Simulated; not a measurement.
# MoBrF3: from a guess to a relaxed structure, part 2 of 4

The task: take a trial cell of MoBrF3 to zero force and stress.

DFT PBE, scalar-relativistic, plane waves, PAW. Earlier steps stand in the parts before.

## (3) Rough relaxation on the coarse mesh

input.yaml

```yaml
crystal:
  lattice:
    - [4.31418701, 0.0, 0.0]
    - [0.0, 4.31418701, 0.0]
    - [0.0, 0.0, 4.31418701]
  atoms:
    - { symbol: Mo, position: [0.0, 0.0, 0.0], spin: 1.0 }
    - { symbol: Br, position: [0.5, 0.5, 0.5] }
    - { symbol: F, position: [0.5, 0.0, 0.0] }
    - { symbol: F, position: [0.0, 0.5, 0.0] }
    - { symbol: F, position: [0.0, 0.0, 0.5] }
basis:
  ecutwfc: 420
kpoints:
  mp_grid: { grid: [4, 4, 4] }
hamiltonian:
  xc: pbe
scf:
  occupations: { method: gaussian, width: 0.1 }
  lower_state_search: "off"
output:
  forces: true
  stress: true
  eigenvalues: true
  populations: true
magnetization:
  spin_polarized: true
relax:
  adjacent_minimum: "off"
  f_tol: 0.04
  max_steps: 70
  cell: { stress_tol: 0.4 }
```

Started as:

```sh
dft run input.yaml --threads 1 --pin off --max-ram 2560MiB --backend cpu --events-out ev --progress --plain --runs-dir out
```

Output:

```text
Warning: RAYON_NUM_THREADS=1 ignored (pool sized by the plan → 1); use --threads N
Engine: dft, x86_64-unknown-linux-gnu
Pseudopotentials: kind: paw
Pseudopotential: Mo, paw, valence charge 14, recommended cutoff 420 eV (normal), Mo.paw
Pseudopotential: Br, paw, valence charge 7, recommended cutoff 420 eV (normal), Br.paw
Pseudopotential: F, paw, valence charge 7, recommended cutoff 420 eV (normal), F.paw
Functional definition: PBE
  parameter kappa = 0.804
  parameter beta = 0.06672455060314922
  exchange = pbe_x(kappa = kappa, mu = beta*pi^2/3)
  correlation = pbe_c(beta = beta)
Crystal: 5 atoms, lattice volume = 80.297 Å³
Basis set: ecut = 420 eV, 1551 PW (Γ), exchange–correlation on 60×60×60 points (8 copies of the dense FFT grid, shifted against one another)
Bands: 27, of which v1, the nominal top of the filled ones, is band 21 counted from 1 (20 counted from 0)
Symmetry: 48 space group operations
Space group: Pm-3m (ITA 221), of the structure as read, at distance tolerance 4.3e-5 Å
Magnetic group: BNS 221.92 (UNI 1594), of the structure as read, at distance tolerance 4.3e-5 Å
k-points: 10 of 64
Non-local potential: Mo, projectors of the file, l = 0: 3, l = 1: 2, l = 2: 2, l = 3: 1
Non-local potential: Br, projectors of the file, l = 0: 2, l = 1: 2, l = 2: 2
Non-local potential: F, projectors of the file, l = 0: 2, l = 1: 2, l = 2: 1
PAW form: soft (Blöchl's): semilocal exchange-correlation on the pseudo side does not see the compensation charge
PAW one-centre angular grid: Mo, 590 points (default); XC on 64 Gauss nodes
PAW one-centre angular grid: Br, 110 points (default); XC on 64 Gauss nodes
PAW one-centre angular grid: F, 110 points (default); XC on 64 Gauss nodes
Initial density: superposition of atomic densities (chi_scale 0.1, normalization cell, long waves kept (reshape's long-wave potential 0.01 eV rms))
Starting moments: Σ|m| = 1 μB on 1 of 5 sites
Initial wavefunctions: pseudopotential atomic-orbital guess
Functional: x = pbe(κ = 0.804, μ = 0.2195149727645171), c = pbe(β = 0.06672455060314922)
SCF iter   1: F=—  HF=-10163.809643 eV  |F-HF|=—  |Δ(HF+E_count)|=         —  Δρ=4.63e-2 (↑4.40e-2 ↓4.63e-2)  dr2=7.14e0  dr2_m=1.29e-1  M=1.401 μB ∫|m|=1.422 μB  β_m=1.00  ethr=3.10e-3  ⟨swp⟩=5.6  Hψ=2237  notcnv=0
preconditioner: auto → Kerker (q_TF=auto, 2.449 Å⁻¹)  [metal: Δε(μ)=0.075 eV  Ē_g=11.246 eV  σ=0.100 eV  W_gap=0.40  n_scr=18 (ndim 8)  ℏωp=24.2 eV  f_vac=0.003  D(μ)=6.98/eV (n_scr^D=80)]
spin=Collinear: Kerker preconditioning applied to the charge; magnetization (m = ρ↑ − ρ↓) channel mixes plain (no charge-response kernel on spin).
SCF iter   2: F=—  HF=-10162.953853 eV  |F-HF|=—  |Δ(HF+E_count)|=   8.56e-1  Δρ=2.86e-2 (↑2.46e-2 ↓2.86e-2)  dr2=3.96e0  dr2_m=1.08e-1  M=1.940 μB ∫|m|=1.965 μB  β_m=1.00  ethr=3.10e-3  ⟨swp⟩=2.5  Hψ=1059  notcnv=0  defer=16
SCF iter   3: F=—  HF=-10162.524349 eV  |F-HF|=—  |Δ(HF+E_count)|=   4.30e-1  Δρ=3.54e-2 (↑3.54e-2 ↓1.13e-2)  dr2=1.19e0  dr2_m=2.53e-1  M=2.656 μB ∫|m|=2.982 μB  β_m=1.00  ethr=3.10e-3  ⟨swp⟩=2.5  Hψ=845  notcnv=0  defer=22
SCF iter   4: F=—  HF=-10162.553625 eV  |F-HF|=—  |Δ(HF+E_count)|=   2.93e-2  Δρ=1.24e-2 (↑1.24e-2 ↓1.21e-2)  dr2=1.48e-1  dr2_m=2.80e-2  M=2.186 μB ∫|m|=3.115 μB  β_m=1.00  ethr=2.84e-3  ⟨swp⟩=2.1  Hψ=756  notcnv=0  defer=18
SCF iter   5: F=—  HF=-10162.647495 eV  |F-HF|=—  |Δ(HF+E_count)|=   9.39e-2  Δρ=1.47e-2 (↑1.47e-2 ↓4.41e-3)  dr2=6.47e-1  dr2_m=2.73e-2  M=2.000 μB ∫|m|=2.785 μB  β_m=0.30  ethr=3.52e-4  ⟨swp⟩=2.0  Hψ=1043  notcnv=0  defer=18
SCF iter   6: F=—  HF=-10162.621770 eV  |F-HF|=—  |Δ(HF+E_count)|=   2.57e-2  Δρ=6.96e-3 (↑6.96e-3 ↓3.26e-3)  dr2=2.95e-2  dr2_m=1.67e-2  M=2.010 μB ∫|m|=3.373 μB  β_m=1.00  ethr=3.52e-4  ⟨swp⟩=2.1  Hψ=774  notcnv=0  defer=18
SCF iter   7: F=—  HF=-10162.642720 eV  |F-HF|=—  |Δ(HF+E_count)|=   2.09e-2  Δρ=2.04e-3 (↑2.04e-3 ↓6.98e-4)  dr2=8.81e-3  dr2_m=5.03e-4  M=2.000 μB ∫|m|=3.415 μB  β_m=1.00  ethr=7.03e-5  ⟨swp⟩=2.0  Hψ=716  notcnv=0  defer=19
SCF iter   8: F=—  HF=-10162.647571 eV  |F-HF|=—  |Δ(HF+E_count)|=   4.85e-3  Δρ=6.14e-4 (↑6.14e-4 ↓5.96e-4)  dr2=2.86e-3  dr2_m=2.28e-5  M=2.000 μB ∫|m|=3.407 μB  β_m=0.30  ethr=2.10e-5  ⟨swp⟩=1.0  Hψ=611  notcnv=0  defer=19
Mixer restart at iter 8: flushing history
spin-set hold released at iteration 8 (site moments contracting): the magnetisation degrees of freedom join the quasi-Newton model from the next iteration; the mixer history was flushed
SCF iter   9: F=—  HF=-10162.649910 eV  |F-HF|=—  |Δ(HF+E_count)|=   2.34e-3  Δρ=4.85e-4 (↑4.85e-4 ↓4.72e-4)  dr2=1.02e-4  dr2_m=1.33e-4  M=2.000 μB ∫|m|=3.378 μB  β_m=0.49  ethr=6.81e-6  ⟨swp⟩=1.1  Hψ=524  notcnv=0  defer=19
SCF iter  10: F=—  HF=-10162.652134 eV  |F-HF|=—  |Δ(HF+E_count)|=   2.22e-3  Δρ=2.59e-4 (↑2.59e-4 ↓1.85e-4)  dr2=2.19e-4  dr2_m=1.19e-5  M=2.000 μB ∫|m|=3.381 μB  β_m=0.58  ethr=2.44e-7  ⟨swp⟩=2.0  Hψ=940  notcnv=0  defer=19
SCF iter  11: F=—  HF=-10162.652500 eV  |F-HF|=—  |Δ(HF+E_count)|=   3.66e-4  Δρ=9.28e-5 (↑7.22e-5 ↓9.28e-5)  dr2=1.15e-5  dr2_m=3.15e-6  M=2.000 μB ∫|m|=3.371 μB  β_m=0.66  ethr=2.44e-7  ⟨swp⟩=2.3  Hψ=913  notcnv=0  defer=19
SCF iter  12: F=—  HF=-10162.655162 eV  |F-HF|=—  |Δ(HF+E_count)|=   2.66e-3  Δρ=7.11e-5 (↑7.11e-5 ↓3.14e-5)  dr2=6.97e-6  dr2_m=7.71e-7  M=2.000 μB ∫|m|=3.370 μB  β_m=0.73  ethr=2.74e-8  ⟨swp⟩=2.0  Hψ=911  notcnv=0  defer=19
SCF iter  13: F=—  HF=-10162.655164 eV  |F-HF|=—  |Δ(HF+E_count)|=   2.22e-6  Δρ=2.59e-5 (↑2.59e-5 ↓9.30e-6)  dr2=9.08e-7  dr2_m=1.25e-7  M=2.000 μB ∫|m|=3.372 μB  β_m=0.87  ethr=1.66e-8  ⟨swp⟩=2.2  Hψ=730  notcnv=0  defer=19
SCF iter  14: F=-10162.655165 eV  HF=-10162.655165 eV  |F-HF|=4.23e-8  |Δ(HF+E_count)|=   2.93e-7  Δρ=4.32e-6 (↑4.32e-6 ↓2.82e-6)  dr2=3.15e-8  dr2_m=3.20e-9  M=2.000 μB ∫|m|=3.372 μB  ethr=2.38e-10  ⟨swp⟩=6.0  Hψ=2389  notcnv=0
SCF 1 converged in 14 iterations: F = -10162.655165 eV  dr2 = 3.15e-8
relax step   1: F+E_penalty+E_count = -10162.65516463 eV  Δ(F+E_penalty+E_count) = +0.000e0 eV  max|allowed force component| = 9.203e-30 eV/Å  Δτ_max = 0.0000 Å  P = -6.372 GPa  Ω = 80.297 Å³  (14 SCF iters, dr2 threshold 1.00e-7 eV, accepted)
Crystal: 5 atoms, lattice volume = 74.452 Å³
Basis set: ecut = 420 eV, 1419 PW (Γ), exchange–correlation on 60×60×60 points (8 copies of the dense FFT grid, shifted against one another)
Initial density: handed on by an earlier stage of this run
Starting moments: Σ|m| = 1 μB on 1 of 5 sites; this step starts from the density that it was given
Initial wavefunctions: those handed on with the density
iter 1 solved again at ethr=1.54e-3 eV; its pass at ethr=3.10e-3 eV (dr2=6.45e-1 eV) is discarded
SCF iter   1: F=—  HF=-10162.843946 eV  |F-HF|=—  |Δ(HF+E_count)|=         —  Δρ=1.70e-2 (↑1.70e-2 ↓3.05e-3)  dr2=6.41e-1  dr2_m=5.07e-2  M=2.000 μB ∫|m|=2.677 μB  β_m=0.30  ethr=1.54e-3  ⟨swp⟩=1.0  Hψ=2658  notcnv=0
preconditioner: auto → Kerker (q_TF=auto, 2.480 Å⁻¹)  [metal: Δε(μ)=0.051 eV  Ē_g=12.228 eV  σ=0.100 eV  W_gap=0.28  n_scr=18 (ndim 8)  ℏωp=25.1 eV  f_vac=0.003  D(μ)=5.24/eV (n_scr^D=56)]
spin=Collinear: Kerker preconditioning applied to the charge; magnetization (m = ρ↑ − ρ↓) channel mixes plain (no charge-response kernel on spin).
SCF iter   2: F=—  HF=-10162.802559 eV  |F-HF|=—  |Δ(HF+E_count)|=   4.14e-2  Δρ=3.18e-3 (↑3.18e-3 ↓2.73e-3)  dr2=1.84e-2  dr2_m=2.25e-3  M=2.001 μB ∫|m|=3.164 μB  β_m=0.29  ethr=1.53e-3  ⟨swp⟩=1.2  Hψ=550  notcnv=0
SCF iter   3: F=—  HF=-10162.801515 eV  |F-HF|=—  |Δ(HF+E_count)|=   1.04e-3  Δρ=2.00e-3 (↑2.00e-3 ↓1.99e-3)  dr2=7.94e-3  dr2_m=9.88e-4  M=2.001 μB ∫|m|=3.147 μB  β_m=0.60  ethr=4.39e-5  ⟨swp⟩=1.8  Hψ=719  notcnv=0
SCF iter   4: F=—  HF=-10162.801819 eV  |F-HF|=—  |Δ(HF+E_count)|=   3.04e-4  Δρ=7.61e-4 (↑6.95e-4 ↓7.61e-4)  dr2=1.25e-3  dr2_m=6.97e-5  M=2.000 μB ∫|m|=3.173 μB  β_m=0.55  ethr=1.89e-5  ⟨swp⟩=2.0  Hψ=858  notcnv=0
SCF iter   5: F=—  HF=-10162.801813 eV  |F-HF|=—  |Δ(HF+E_count)|=   6.20e-6  Δρ=2.71e-4 (↑2.71e-4 ↓1.98e-4)  dr2=6.06e-5  dr2_m=1.21e-5  M=2.000 μB ∫|m|=3.181 μB  β_m=0.77  ethr=2.98e-6  ⟨swp⟩=2.5  Hψ=825  notcnv=0
SCF iter   6: F=—  HF=-10162.801893 eV  |F-HF|=—  |Δ(HF+E_count)|=   8.03e-5  Δρ=1.49e-4 (↑1.49e-4 ↓3.49e-5)  dr2=3.99e-5  dr2_m=3.54e-6  M=2.000 μB ∫|m|=3.187 μB  β_m=0.87  ethr=1.44e-7  ⟨swp⟩=2.0  Hψ=876  notcnv=0
SCF iter   7: F=—  HF=-10162.801893 eV  |F-HF|=—  |Δ(HF+E_count)|=   2.99e-7  Δρ=1.97e-5 (↑1.97e-5 ↓8.24e-6)  dr2=6.42e-7  dr2_m=7.57e-8  M=2.000 μB ∫|m|=3.183 μB  β_m=0.93  ethr=9.50e-8  ⟨swp⟩=1.0  Hψ=520  notcnv=0
iter 8 did not close the SCF: its close was put off until two iterations running show no level that it waits for move by more than its bar (scf_convergence_deferred on its scf_iter line)
SCF iter   8: F=-10162.801893 eV  HF=-10162.801893 eV  |F-HF|=2.20e-7  |Δ(HF+E_count)|=   2.61e-7  Δρ=1.12e-5 (↑1.12e-5 ↓1.05e-6)  dr2=2.60e-7  dr2_m=2.15e-8  M=2.000 μB ∫|m|=3.183 μB  β_m=0.93  ethr=1.19e-9  ⟨swp⟩=6.9  Hψ=2178  notcnv=0
iter 9 did not close the SCF: its close was put off until two iterations running show no level that it waits for move by more than its bar (scf_convergence_deferred on its scf_iter line)
SCF iter   9: F=-10162.801893 eV  HF=-10162.801893 eV  |F-HF|=1.34e-9  |Δ(HF+E_count)|=   1.26e-8  Δρ=9.58e-7 (↑9.58e-7 ↓2.29e-7)  dr2=1.83e-9  dr2_m=1.77e-10  M=2.000 μB ∫|m|=3.184 μB  β_m=0.96  ethr=6.20e-10  ⟨swp⟩=2.0  Hψ=1413  notcnv=0
SCF iter  10: F=-10162.801893 eV  HF=-10162.801893 eV  |F-HF|=1.13e-10  |Δ(HF+E_count)|=  1.46e-10  Δρ=2.43e-7 (↑2.43e-7 ↓5.70e-8)  dr2=1.38e-10  dr2_m=9.56e-12  M=2.000 μB ∫|m|=3.184 μB  ethr=4.35e-12  ⟨swp⟩=1.0  Hψ=1146  notcnv=0
SCF 2 converged in 10 iterations: F = -10162.801893 eV  dr2 = 1.38e-10
relax step   2: F+E_penalty+E_count = -10162.80189339 eV  Δ(F+E_penalty+E_count) = -1.467e-1 eV  max|allowed force component| = 3.671e-30 eV/Å  Δτ_max = 0.0000 Å  P = -0.284 GPa  Ω = 74.452 Å³  energy of the carried Pulay correction = +1.774e-2 eV  (10 SCF iters, dr2 threshold 5.00e-7 eV, accepted)
Initial wavefunctions: pseudopotential atomic-orbital guess (no wavefunctions were taken with the density)
iter 1 solved again at ethr=8.49e-8 eV; its pass at ethr=3.10e-3 eV (dr2=3.57e-5 eV) is discarded
SCF iter   1: F=—  HF=-10162.791081 eV  |F-HF|=—  |Δ(HF+E_count)|=         —  Δρ=2.80e-4 (↑2.80e-4 ↓2.64e-4)  dr2=3.18e-5  dr2_m=5.44e-7  M=2.000 μB ∫|m|=3.183 μB  β_m=0.30  ethr=8.49e-8  ⟨swp⟩=4.1  Hψ=4047  notcnv=0
preconditioner: auto → Kerker (q_TF=auto, 2.480 Å⁻¹)  [metal: Δε(μ)=0.006 eV  Ē_g=12.238 eV  σ=0.100 eV  W_gap=0.03  n_scr=18 (ndim 8)  ℏωp=25.1 eV  f_vac=0.003  D(μ)=6.91/eV (n_scr^D=80)]
spin=Collinear: Kerker preconditioning applied to the charge; magnetization (m = ρ↑ − ρ↓) channel mixes plain (no charge-response kernel on spin).
SCF iter   2: F=—  HF=-10162.791088 eV  |F-HF|=—  |Δ(HF+E_count)|=   7.18e-6  Δρ=1.76e-4 (↑1.76e-4 ↓1.68e-4)  dr2=1.12e-5  dr2_m=2.45e-7  M=2.000 μB ∫|m|=3.184 μB  β_m=0.47  ethr=7.57e-8  ⟨swp⟩=2.2  Hψ=729  notcnv=0
SCF iter   3: F=—  HF=-10162.791097 eV  |F-HF|=—  |Δ(HF+E_count)|=   9.06e-6  Δρ=6.49e-5 (↑6.49e-5 ↓6.17e-5)  dr2=1.68e-6  dr2_m=3.37e-8  M=2.000 μB ∫|m|=3.184 μB  β_m=0.60  ethr=2.67e-8  ⟨swp⟩=2.0  Hψ=843  notcnv=0
SCF iter   4: F=—  HF=-10162.791100 eV  |F-HF|=—  |Δ(HF+E_count)|=   3.17e-6  Δρ=7.33e-6 (↑7.33e-6 ↓3.43e-6)  dr2=4.31e-8  dr2_m=1.14e-8  M=2.000 μB ∫|m|=3.184 μB  β_m=0.80  ethr=3.99e-9  ⟨swp⟩=2.4  Hψ=848  notcnv=0
SCF iter   5: F=—  HF=-10162.791100 eV  |F-HF|=—  |Δ(HF+E_count)|=   9.79e-8  Δρ=6.15e-6 (↑6.15e-6 ↓1.27e-6)  dr2=8.06e-8  dr2_m=5.56e-9  M=2.000 μB ∫|m|=3.184 μB  β_m=0.80  ethr=1.03e-10  ⟨swp⟩=2.0  Hψ=813  notcnv=0
SCF iter   6: F=-10162.791100 eV  HF=-10162.791100 eV  |F-HF|=2.53e-10  |Δ(HF+E_count)|=   5.91e-9  Δρ=5.44e-7 (↑5.44e-7 ↓4.83e-7)  dr2=6.92e-10  dr2_m=1.95e-11  M=2.000 μB ∫|m|=3.184 μB  ethr=7.62e-12  ⟨swp⟩=3.3  Hψ=1878  notcnv=0
SCF 3 converged in 6 iterations: F = -10162.791100 eV  dr2 = 6.92e-10
relax step   3: F+E_penalty+E_count = -10162.79110004 eV  Δ(F+E_penalty+E_count) = +1.079e-2 eV  max|allowed force component| = 2.919e-30 eV/Å  Δτ_max = 0.0000 Å  P = -0.626 GPa  Ω = 74.452 Å³  stress off target by 6.26e-1 GPa  SCF on the basis re-selected at this cell (its energy is not comparable with the rows above)  (6 SCF iters)
[... 12 lines left out ...]
relax step   4: F+E_penalty+E_count = -10162.79369615 eV  Δ(F+E_penalty+E_count) = -2.596e-3 eV  max|allowed force component| = 2.445e-30 eV/Å  Δτ_max = 0.0000 Å  P = +0.102 GPa  Ω = 73.898 Å³  energy of the carried Pulay correction = +1.682e-3 eV  (6 SCF iters, dr2 threshold 5.00e-7 eV, accepted)
iter 1 solved again at ethr=3.20e-8 eV; its pass at ethr=3.10e-3 eV (dr2=1.34e-5 eV) is discarded
SCF iter   1: F=—  HF=-10162.791775 eV  |F-HF|=—  |Δ(HF+E_count)|=         —  Δρ=4.55e-5 (↑4.55e-5 ↓4.21e-5)  dr2=9.40e-7  dr2_m=9.59e-9  M=2.000 μB ∫|m|=3.164 μB  β_m=0.30  ethr=3.20e-8  ⟨swp⟩=4.5  Hψ=4183  notcnv=0
preconditioner: auto → Kerker (q_TF=auto, 2.483 Å⁻¹)  [metal: Δε(μ)=0.014 eV  Ē_g=12.270 eV  σ=0.100 eV  W_gap=0.08  n_scr=18 (ndim 8)  ℏωp=25.2 eV  f_vac=0.003  D(μ)=6.83/eV (n_scr^D=80)]
spin=Collinear: Kerker preconditioning applied to the charge; magnetization (m = ρ↑ − ρ↓) channel mixes plain (no charge-response kernel on spin).
SCF iter   2: F=—  HF=-10162.791775 eV  |F-HF|=—  |Δ(HF+E_count)|=   1.16e-7  Δρ=2.73e-5 (↑2.73e-5 ↓2.57e-5)  dr2=2.71e-7  dr2_m=4.13e-9  M=2.000 μB ∫|m|=3.164 μB  β_m=0.45  ethr=2.24e-9  ⟨swp⟩=2.1  Hψ=745  notcnv=0
SCF iter   3: F=—  HF=-10162.791775 eV  |F-HF|=—  |Δ(HF+E_count)|=   2.39e-7  Δρ=1.14e-5 (↑1.14e-5 ↓1.06e-5)  dr2=6.00e-8  dr2_m=1.26e-9  M=2.000 μB ∫|m|=3.164 μB  β_m=0.60  ethr=6.46e-10  ⟨swp⟩=2.4  Hψ=823  notcnv=0
SCF iter   4: F=—  HF=-10162.791775 eV  |F-HF|=—  |Δ(HF+E_count)|=   6.32e-8  Δρ=4.23e-6 (↑4.23e-6 ↓9.92e-7)  dr2=2.88e-8  dr2_m=3.24e-9  M=2.000 μB ∫|m|=3.164 μB  β_m=0.47  ethr=1.43e-10  ⟨swp⟩=2.8  Hψ=949  notcnv=0
SCF iter   5: F=-10162.791775 eV  HF=-10162.791775 eV  |F-HF|=3.46e-10  |Δ(HF+E_count)|=   1.22e-9  Δρ=8.95e-7 (↑8.95e-7 ↓6.19e-7)  dr2=1.28e-9  dr2_m=1.66e-10  M=2.000 μB ∫|m|=3.164 μB  ethr=7.62e-12  ⟨swp⟩=3.5  Hψ=1902  notcnv=0
SCF 5 converged in 5 iterations: F = -10162.791775 eV  dr2 = 1.28e-9
relax step   5: F+E_penalty+E_count = -10162.79177501 eV  Δ(F+E_penalty+E_count) = +1.921e-3 eV  max|allowed force component| = 4.635e-30 eV/Å  Δτ_max = 0.0000 Å  P = +0.071 GPa  Ω = 73.898 Å³  stress off target by 7.06e-2 GPa  SCF on the basis re-selected at this cell (its energy is not comparable with the rows above)  (5 SCF iters)
basis re-selected at this cell: Δ(F+E_penalty+E_count) = +1.921e-3 eV, ΔP = -0.031 GPa vs the last step (what re-selecting the basis moved, of the pressure what is left beyond the Pulay correction that the steps carried, after the strain that the cell walked since its last selection, with what the two solves' SCF thresholds leave and, on support functions, any second-order correction that the steps lacked; it is no measure of the basis error at this ecutwfc). This SCF's stress stands 7.06e-2 GPa from its target on what of the cell is left free (relax.cell.stress_tol is 4.00e-1 GPa) and its largest allowed force component is 4.63e-30 eV/Å (relax.f_tol is 4.00e-2 eV/Å): within both
SCF converged after 5 iterations
Magnetization: 2.0004 μB (22.0002 up, 19.9998 down)
Absolute magnetization: 3.1681 μB (∫|ρ↑−ρ↓|, with the PAW one-centre terms)
Spin contamination: 0.5938 ħ² per cell (⟨S²⟩ above its minimum at these occupations)
Per-site moments (μB) at R_I (Å): [(1.5872035607023032, 0.8655096127284467), (-0.47110054356285164, 1.2240154326848547), (0.030348006481778073, 0.8655096127284467), (0.030348006481778874, 0.8655096127284467), (0.030348006481778444, 0.8655096127284467)]
Free energy (F): -10162.791775 eV
Harris-Foulkes:  -10162.791775 eV  (|F-HF|=3.46e-10)
Internal energy: -10162.757616 eV  (E = F + TS)
E sigma→0 (E₀):  -10162.774696 eV
Entropy (-TS):   -0.034159 eV (-6.832 meV/atom)
Fermi energy:    6.950763 eV
--- Per-component energies (eV) ---
  E_band       = -327.002959
  E_kinetic    = 1184.915315
  E_local      = -3416.275980  (includes V_loc(G=0)·N_el)
  E_nonlocal   = 435.056059
  E_hartree    = 1227.224604
  E_xc         = -682.138011
  E_vxc        = -632.325712  (∫ρ·V_xc dr)
  E_paw        = -6049.173833  (= ΣΔE_a)
  E_vpaw       = -352.827741  (= ΣTr[D̂ρ^β])
  E_aug_tail   = 0.006157  (compensation charges beyond the density's cutoff)
  E_ewald      = -2862.371928
  E_smearing   = -0.034159  (= −TS)
  E_closure    = 0.000000  (closes the sum)
  Σ components = -10162.791775   (vs F -10162.791775, Δ=0.00e0)
--- Forces (eV/Å), atoms counted from 1 ---
  atom   1  Mo     0.00000000     0.00000000     0.00000000
  atom   2  Br    -0.00000000    -0.00000000     0.00000000
  atom   3  F      0.00000000    -0.00000000     0.00000000
  atom   4  F     -0.00000000     0.00000000     0.00000000
  atom   5  F      0.00000000     0.00000000     0.00000000
  max |Σ_I F_I| component: 1.23e-29 eV/Å
--- Stress (GPa, compression-positive) ---
        0.070634      -0.000000       0.000000
       -0.000000       0.070634       0.000000
        0.000000       0.000000       0.070634
  P = ⅓ Tr σ = 0.0706 GPa (0.706 kbar)
--- Band table (eV; the first three rows and the last of 20) ---
  k-point 0 ↑: bands = ["-56.2428", "-30.3169", "-30.3169", "-30.3169", "-17.1372", "-16.8950", "-16.8950", "-5.8228", "0.7520", "0.7520", "0.7520", "2.0784", "2.0784", "2.0784", "2.3546", "2.3546", "2.3546", "5.2279", "5.2279", "5.2279", "7.1730", "7.1730", "7.1730", "7.3420", "7.3420", "11.7538", "15.8627"]
  k-point 1 ↑: bands = ["-56.2425", "-30.3439", "-30.3164", "-30.3164", "-17.0753", "-16.8932", "-16.7723", "-5.8523", "-0.1463", "0.8205", "0.8205", "1.7511", "1.7511", "1.9824", "2.2619", "2.2619", "2.2931", "5.2433", "5.8594", "5.8594", "6.3346", "7.0822", "7.0822", "7.3521", "8.5601", "12.9627", "16.2785"]
  k-point 2 ↑: bands = ["-56.2422", "-30.3706", "-30.3158", "-30.3158", "-17.0460", "-16.8913", "-16.6104", "-5.8816", "-0.9917", "0.9599", "0.9599", "1.3373", "1.3373", "2.1406", "2.2332", "2.2844", "2.2844", "5.2588", "5.6265", "6.3580", "6.3580", "7.0474", "7.0474", "7.3617", "9.4044", "15.2476", "15.3442"]
  k-point 9 ↓: bands = ["-54.6327", "-28.6178", "-28.6178", "-28.6178", "-16.5241", "-16.5241", "-16.5241", "-6.1651", "-0.7995", "-0.7995", "-0.5980", "0.4647", "0.4647", "0.4647", "2.9390", "2.9390", "2.9390", "6.6011", "6.6011", "6.6011", "9.2533", "9.2533", "9.2533", "11.8669", "11.8669", "15.3251", "15.3251"]
--- Relaxed structure (3 steps of the walk, 3 accepted, 2 SCFs on fresh bases) ---
  F+E_penalty+E_count = -10162.79177501 eV   max|allowed force component| = 4.635e-30 eV/Å   (the final SCF, on the basis selected at the relaxed cell)
  cell:  # Å, volume = 73.8982 Å³
    - [4.196410243531863, -3.2098832406453945e-35, 1.0913603018194334e-33]
    - [9.62964972193618e-35, 4.196410243531863, 0.0]
    - [1.0913603018194334e-33, 0.0, 4.196410243531863]
  atoms:
    - { symbol: Mo, position: [-9.300371174667392e-38, 1.3659920162345216e-37, -2.3250927935590001e-38] }
    - { symbol: Br, position: [0.5, 0.5, 0.5] }
    - { symbol: F, position: [0.5, 1.9472652146073555e-37, 2.092583514190409e-37] }
    - { symbol: F, position: [-9.300371174033143e-38, 0.5, 2.0925835142115594e-37] }
    - { symbol: F, position: [-9.300371174054391e-38, -9.591007774090653e-38, 0.5] }
--- Löwdin populations: 5 sites ---
  site symbol       q [e]    m [muB]
     0     Mo     12.3892     2.3993
     1     Br      7.2021    -0.5614
     2      F      7.4196     0.0361
     3      F      7.4196     0.0361
     4      F      7.4196     0.0361
  spilling = 0.003573 (of n_electrons = 42.000000)
```

It took 8.4 s on 1 thread of Intel Xeon 6975P-C (Granite Rapids), shared host; peak memory 0.4 GiB.

Step by step:

```csv
step,energy from step 1 (eV/cell),largest force component (eV/Å),pressure (GPa),volume (Å³)
1,0.0000,0.0000,-6.37,80.30
2,-0.1467,0.0000,-0.28,74.45
3,-0.1359,0.0000,-0.63,74.45
4,-0.1385,0.0000,0.10,73.90
5,-0.1366,0.0000,0.07,73.90
```

Step 1 is the start. Steps 3, 5 each repeat the geometry before them on a plane-wave basis chosen anew, so the energy can jump there without any move.

|  | before | after | change |
| --- | --- | --- | --- |
| a (Å) | 4.314 | 4.196 | -2.7 % |
| b (Å) | 4.314 | 4.196 | -2.7 % |
| c (Å) | 4.314 | 4.196 | -2.7 % |
| volume (Å³/atom) | 16.06 | 14.78 | -8.0 % |
| shortest distance (Å) | 2.157 | 2.098 | -2.7 % |
| space group (0.01 Å) | Pm-3m | Pm-3m | same |

The run keeps the 48 symmetry operations of the start, so it could not have lowered the symmetry.

By site:

```
atom  moment in the atom's sphere (μB)  Löwdin electrons
 Mo1                              1.59             12.39
 Br2                             -0.47              7.20
  F3                              0.03              7.42
  F4                              0.03              7.42
  F5                              0.03              7.42
```

(Continued in part 3 of 4.)
